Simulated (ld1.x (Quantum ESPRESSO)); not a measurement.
**Ag, PAW: a sweep of the scale of all radii**

Aim: generate and test one potential in full, then change the scale of all radii and see what happens to hardness, ghosts and transferability.

The numbers are computed with ld1.x (Quantum ESPRESSO) 7.5 (BP86, fully relativistic, spin-unpolarised reference atom).

### 1 The design

Typed settings, in words:

```
element                 : silver (Ag, Z = 47)
type                    : PAW
frozen core             : [Kr]
valence charge          : 11
reference configuration : 4d10 5s1 5p0
partial waves           : 5s (bound): rcut 1.65, rcutus 2.20 bohr; 5s channel at 3 Ry: rcut 1.65, rcutus 2.20 bohr; 5p (bound, empty): rcut 2.50, rcutus 3.15 bohr; 5p channel at 2.5 Ry: rcut 2.50, rcutus 3.15 bohr; 4d (bound): rcut 1.85, rcutus 2.00 bohr; 4d channel at 4.35 Ry: rcut 1.85, rcutus 2.00 bohr
local potential         : all-electron potential smoothed inside 2.10 bohr (lloc = -1)
core correction         : Bessel-smoothed model core, default radius (core density twice the valence density)
augmentation charge     : BESSEL, radius 1.35 bohr
```

The outer shells as boxes (Hund's rule for the drawing; the calculation is spin-unpolarised):

```
[Kr] core
4d [↑↓][↑↓][↑↓][↑↓][↑↓]
5s [↑ ]
5p [  ][  ][  ]
```

### 2 The first potential

Contents of Ag.in:

```
 &input
   title='Ag', zed=47., rel=2, dft='BP', iswitch=3,
   config='[Kr] 4d10 5s1 5p0', rel_dist='average',
   nld=5, rlderiv=3.40, eminld=-3.0, emaxld=5.0, deld=0.02
 /
 &inputp
   pseudotype=3, lpaw=.true., tm=.true., lloc=-1, rcloc=2.10,
   nlcc=.true., new_core_ps=.true.,
   which_augfun='BESSEL', rmatch_augfun=1.35,
   file_pseudopw='Ag.UPF', file_wfcaegen='ae.wfc', file_wfcncgen='nc.wfc', file_beta='beta', file_chi='chi', file_wfcusgen='us.wfc'
 /
6
5S  1  0   1.00   0.00  1.65  2.20  0.0
5S  1  0   0.00   3.00  1.65  2.20  0.0
5P  2  1   0.00   0.00  2.50  3.15  0.0
5P  2  1   0.00   2.50  2.50  3.15  0.0
4D  3  2  10.00   0.00  1.85  2.00  0.0
4D  3  2   0.00   4.35  1.85  2.00  0.0
 &test
   configts(1)='4d10 5s1 5p0'
 /
```

Run with:

```bash
$ ld1.x < Ag.in > Ag.out
```

Output in Ag.out (without the banner and most projector matrices):

```text
     Program LD1 v.7.5
     --------------------------- All-electron run ----------------------------

     Ag
     dirac relativistic calculation

     atomic number is 47.00
     dft =BP   lsd =0 sic =0 latt =0  beta=0.20 tr2=1.0E-14
     Exchange-correlation= BP
                           (   1   1   1   1   0   0   0)
     mesh =1237 r(mesh) =  99.46963 a.u. xmin = -7.00 dx = 0.01250
     1 Ry =  13.60569312 eV, c = 137.03599908

     n l j   nl                  e(Ry)          e(Ha)          e(eV)
     Spin orbit split results
     1 0 0.5 1S 1( 2.00)     -1861.0399      -930.5199    -25320.7376
     2 0 0.5 2S 1( 2.00)      -273.9462      -136.9731     -3727.2274
     2 1 0.5 2P 1( 2.00)      -254.5774      -127.2887     -3463.7015
     2 1 1.5 2P 1( 4.00)      -241.6850      -120.8425     -3288.2921
     3 0 0.5 3S 1( 2.00)       -50.2343       -25.1171      -683.4721
     3 1 0.5 3P 1( 2.00)       -42.5304       -21.2652      -578.6557
     3 1 1.5 3P 1( 4.00)       -40.2555       -20.1278      -547.7043
     4 0 0.5 4S 1( 2.00)        -6.9942        -3.4971       -95.1606
     4 1 0.5 4P 1( 2.00)        -4.5713        -2.2856       -62.1952
     4 1 1.5 4P 1( 4.00)        -4.1964        -2.0982       -57.0955
     3 2 1.5 3D 1( 4.00)       -26.6177       -13.3088      -362.1521
     3 2 2.5 3D 1( 6.00)       -26.1596       -13.0798      -355.9201
     4 2 1.5 4D 1( 4.00)        -0.5819        -0.2910        -7.9177
     4 2 2.5 4D 1( 6.00)        -0.5410        -0.2705        -7.3607
     5 0 0.5 5S 1( 1.00)        -0.3375        -0.1687        -4.5919
     5 1 0.5 5P 1( 0.00)        -0.0642        -0.0321        -0.8730
     5 1 1.5 5P 1( 0.00)        -0.0552        -0.0276        -0.7506
     Averaged results
     1 0     1S 1( 2.00)     -1861.0399      -930.5199    -25320.7376
     2 0     2S 1( 2.00)      -273.9462      -136.9731     -3727.2274
     2 1     2P 1( 6.00)      -245.9825      -122.9912     -3346.7619
     3 0     3S 1( 2.00)       -50.2343       -25.1171      -683.4721
     3 1     3P 1( 6.00)       -41.0138       -20.5069      -558.0214
     4 0     4S 1( 2.00)        -6.9942        -3.4971       -95.1606
     4 1     4P 1( 6.00)        -4.3214        -2.1607       -58.7954
     3 2     3D 1(10.00)       -26.3429       -13.1714      -358.4129
     4 2     4D 1(10.00)        -0.5574        -0.2787        -7.5835
     5 0     5S 1( 1.00)        -0.3375        -0.1687        -4.5919
     5 1     5P 1( 0.00)        -0.0582        -0.0291        -0.7914

     final scf error:  4.6E-15 reached in  34 iterations

     Etot =  -10636.542507 Ry,   -5318.271253 Ha, -144717.533235 eV

     Ekin =   11131.675633 Ry,    5565.837817 Ha,  151454.162611 eV
     Encl =  -25793.145121 Ry,  -12896.572561 Ha, -350933.617197 eV
     Eh   =    4325.886014 Ry,    2162.943007 Ha,   58856.677595 eV
     Exc  =    -300.959033 Ry,    -150.479516 Ha,   -4094.756243 eV

     normalization and overlap integrals

     s(1S/1S) =  1.000000  <r> =   0.0311  <r2> =    0.0013  r(max) =   0.0202
     s(2S/2S) =  1.000000  <r> =   0.1345  <r2> =    0.0214  r(max) =   0.1136
     s(2P/2P) =  1.000000  <r> =   0.1141  <r2> =    0.0160  r(max) =   0.0885
     s(2P/2P) =  1.000000  <r> =   0.1192  <r2> =    0.0173  r(max) =   0.0930
     s(3S/3S) =  1.000000  <r> =   0.3683  <r2> =    0.1553  r(max) =   0.3328
     s(3P/3P) =  1.000000  <r> =   0.3600  <r2> =    0.1508  r(max) =   0.3206
     s(3P/3P) =  1.000000  <r> =   0.3709  <r2> =    0.1598  r(max) =   0.3287
     s(4S/4S) =  1.000000  <r> =   0.9116  <r2> =    0.9426  r(max) =   0.8186
     s(4P/4P) =  1.000000  <r> =   0.9792  <r2> =    1.1004  r(max) =   0.8606
     s(4P/4P) =  1.000000  <r> =   1.0110  <r2> =    1.1737  r(max) =   0.8824
     s(3D/3D) =  1.000000  <r> =   0.3437  <r2> =    0.1409  r(max) =   0.2725
     s(3D/3D) =  1.000000  <r> =   0.3473  <r2> =    0.1436  r(max) =   0.2759
     s(4D/4D) =  1.000000  <r> =   1.4043  <r2> =    2.4552  r(max) =   1.0252
     s(4D/4D) =  1.000000  <r> =   1.4309  <r2> =    2.5579  r(max) =   1.0381
     s(5S/5S) =  1.000000  <r> =   3.1276  <r2> =   11.3834  r(max) =   2.4902
     s(5P/5P) =  1.000000  <r> =   4.9890  <r2> =   30.6764  r(max) =   3.5782
     s(5P/5P) =  1.000000  <r> =   5.2782  <r2> =   34.4359  r(max) =   3.7616

     ------------------------ End of All-electron run ------------------------

     --------------------- Generating PAW atomic setup --------------------

      Generating local potential from pseudized AE potential:
      Matching radius rcloc =   2.1000

      Local pseudo, rcloc= 2.117 Estimated cut-off energy=     5.61 Ry

      Computing core charge for nlcc:

       r > 0.79 : true rho core
      Core charge pseudized with two Bessel functions
      Integrated core pseudo-charge :  11.94

     Fully relativistic calculation: |psi|^2

     Wfc 5S LC norm =  0.99996292 SC norm =  0.00003584 missing  0.00000124
     Speed at rcutus      0.555 a.u.,  v/c =  0.004050,  (v/c)^2 =  0.00001640

     Wfc 5P LC norm =  0.99998629 SC norm =  0.00001363 missing  0.00000008
     Speed at rcutus      0.306 a.u.,  v/c =  0.002230,  (v/c)^2 =  0.00000497

     Wfc 5P LC norm =  0.99998782 SC norm =  0.00001006 missing  0.00000212
     Speed at rcutus      0.295 a.u.,  v/c =  0.002150,  (v/c)^2 =  0.00000462

     Wfc 4D LC norm =  0.99979237 SC norm =  0.00020762 missing  0.00000001
     Speed at rcutus      0.487 a.u.,  v/c =  0.003555,  (v/c)^2 =  0.00001264

     Wfc 4D LC norm =  0.99979846 SC norm =  0.00020132 missing  0.00000022
     Speed at rcutus      0.506 a.u.,  v/c =  0.003693,  (v/c)^2 =  0.00001364
      Wfc-us  5S rcutus= 2.225  Estimated cut-off energy=     8.63 Ry
      Wfc-us  5S rcutus= 2.225  Estimated cut-off energy=    14.61 Ry
      Wfc-us  5P rcutus= 3.158  Estimated cut-off energy=     7.38 Ry
      Wfc-us  5P rcutus= 3.158  Estimated cut-off energy=     7.33 Ry
      Wfc-us  5P rcutus= 3.158  Estimated cut-off energy=    15.29 Ry
      Wfc-us  5P rcutus= 3.158  Estimated cut-off energy=    14.98 Ry
      Wfc-us  4D rcutus= 2.013  Estimated cut-off energy=    29.04 Ry
      Wfc-us  4D rcutus= 2.013  Estimated cut-off energy=    28.99 Ry
      Wfc-us  4D rcutus= 2.013  Estimated cut-off energy=    26.99 Ry
      Wfc-us  4D rcutus= 2.013  Estimated cut-off energy=    26.88 Ry

     Required augmentation: BESSEL   radius:    1.350000
     Suggested rho cutoff for augmentation:  53.16 Ry

     Estimated PAW energy = -357.919930 Ryd

     The PAW screened D coefficients
     0.46134     0.68169     0.00000     0.00000     0.00000     0.00000
     0.00000     0.00000     0.00000     0.00000
     0.68169     1.05345     0.00000     0.00000     0.00000     0.00000
     0.00000     0.00000     0.00000     0.00000
     0.00000     0.00000     0.14495     0.00000     0.25890     0.00000
     0.00000     0.00000     0.00000     0.00000
     0.00000     0.00000     0.00000     0.12448     0.00000     0.23908
     0.00000     0.00000     0.00000     0.00000
     0.00000     0.00000     0.25890     0.00000     0.59203     0.00000
     0.00000     0.00000     0.00000     0.00000
     0.00000     0.00000     0.00000     0.23908     0.00000     0.59271
     0.00000     0.00000     0.00000     0.00000
     0.00000     0.00000     0.00000     0.00000     0.00000     0.00000
    -1.41020     0.00000     0.07806     0.00000
     0.00000     0.00000     0.00000     0.00000     0.00000     0.00000
     0.00000    -1.36494     0.00000     0.06452
     0.00000     0.00000     0.00000     0.00000     0.00000     0.00000
     0.07806     0.00000     0.68961     0.00000
     0.00000     0.00000     0.00000     0.00000     0.00000     0.00000
     0.00000     0.06452     0.00000     0.69001

     The PAW descreened D coefficients (US)
     0.17843     0.21945     0.00000     0.00000     0.00000     0.00000
     0.00000     0.00000     0.00000     0.00000
     0.21945     0.33044     0.00000     0.00000     0.00000     0.00000
     0.00000     0.00000     0.00000     0.00000
     0.00000     0.00000    -0.20331     0.00000    -0.25104     0.00000
     0.00000     0.00000     0.00000     0.00000
     0.00000     0.00000     0.00000    -0.16982     0.00000    -0.23250
     0.00000     0.00000     0.00000     0.00000
     0.00000     0.00000    -0.25104     0.00000    -0.27192     0.00000
     0.00000     0.00000     0.00000     0.00000
     0.00000     0.00000     0.00000    -0.23250     0.00000    -0.24949
     0.00000     0.00000     0.00000     0.00000
     0.00000     0.00000     0.00000     0.00000     0.00000     0.00000
     1.85530     0.00000     2.21987     0.00000
     0.00000     0.00000     0.00000     0.00000     0.00000     0.00000
     0.00000     1.77249     0.00000     2.19063
     0.00000     0.00000     0.00000     0.00000     0.00000     0.00000
     2.21987     0.00000     1.56860     0.00000
     0.00000     0.00000     0.00000     0.00000     0.00000     0.00000
     0.00000     2.19063     0.00000     1.60092

     ------------------- End of pseudopotential generation -------------------

     [... the all-electron block is printed once more ...]


     Computing logarithmic derivative in   3.38252
     Computing logarithmic derivative in   3.38252
     Computing the partial wave expansion
     R is outside the sphere for l=    0 j= 0.50
     R is outside the sphere for l=    0 j= 0.50
     R is outside the sphere for l=    1 j= 0.50
     R is outside the sphere for l=    1 j= 0.50
     R is outside the sphere for l=    1 j= 1.50
     R is outside the sphere for l=    1 j= 1.50
     R is outside the sphere for l=    2 j= 1.50
     R is outside the sphere for l=    2 j= 1.50
     R is outside the sphere for l=    2 j= 2.50
     R is outside the sphere for l=    2 j= 2.50

     ---------------------- Testing the pseudopotential ----------------------

     Ag
     dirac relativistic calculation

     atomic number is 47.00   valence charge is 11.00
     dft = SLA  PZ   B88  P86   lsd =0 sic =0 latt =0  beta=0.20 tr2=1.0E-14
     mesh =1237 r(mesh) =  99.46963 xmin = -7.00 dx = 0.01250

     n l  j  nl             e AE (Ry)       e PS (Ry)    De AE-PS (Ry)
     3 2 1.5 4D   1( 4.00)       -0.58194       -0.58194        0.00000
     3 2 2.5 4D   1( 6.00)       -0.54100       -0.54100        0.00000
     1 0 0.5 5S   1( 1.00)       -0.33750       -0.33750        0.00000
     2 1 0.5 5P   1( 0.00)       -0.06416       -0.06416       -0.00000
     2 1 1.5 5P   1( 0.00)       -0.05517       -0.05517       -0.00000

     eps = 3.1E-16  iter =  4

     Etot =  -10636.542507 Ry,   -5318.271253 Ha, -144717.533235 eV
     Etotps =  -357.919940 Ry,    -178.959970 Ha,   -4869.748868 eV

     Ekin =     156.925594 Ry,      78.462797 Ha,    2135.081472 eV
     Encl =    -286.116389 Ry,    -143.058195 Ha,   -3892.811791 eV
     Ehrt =      72.229884 Ry,      36.114942 Ha,     982.737642 eV
     Ecxc =    -300.959029 Ry,    -150.479514 Ha,   -4094.756190 eV
     (Ecc =     -22.762191 Ry,     -11.381096 Ha,    -309.695387 eV)

     ---------------------- End of pseudopotential test ----------------------
```

Wall time 4.2 s (1 thread, shared host). This counts the later configuration tests of the new file too.

(Part 1 of 3 ends here.)
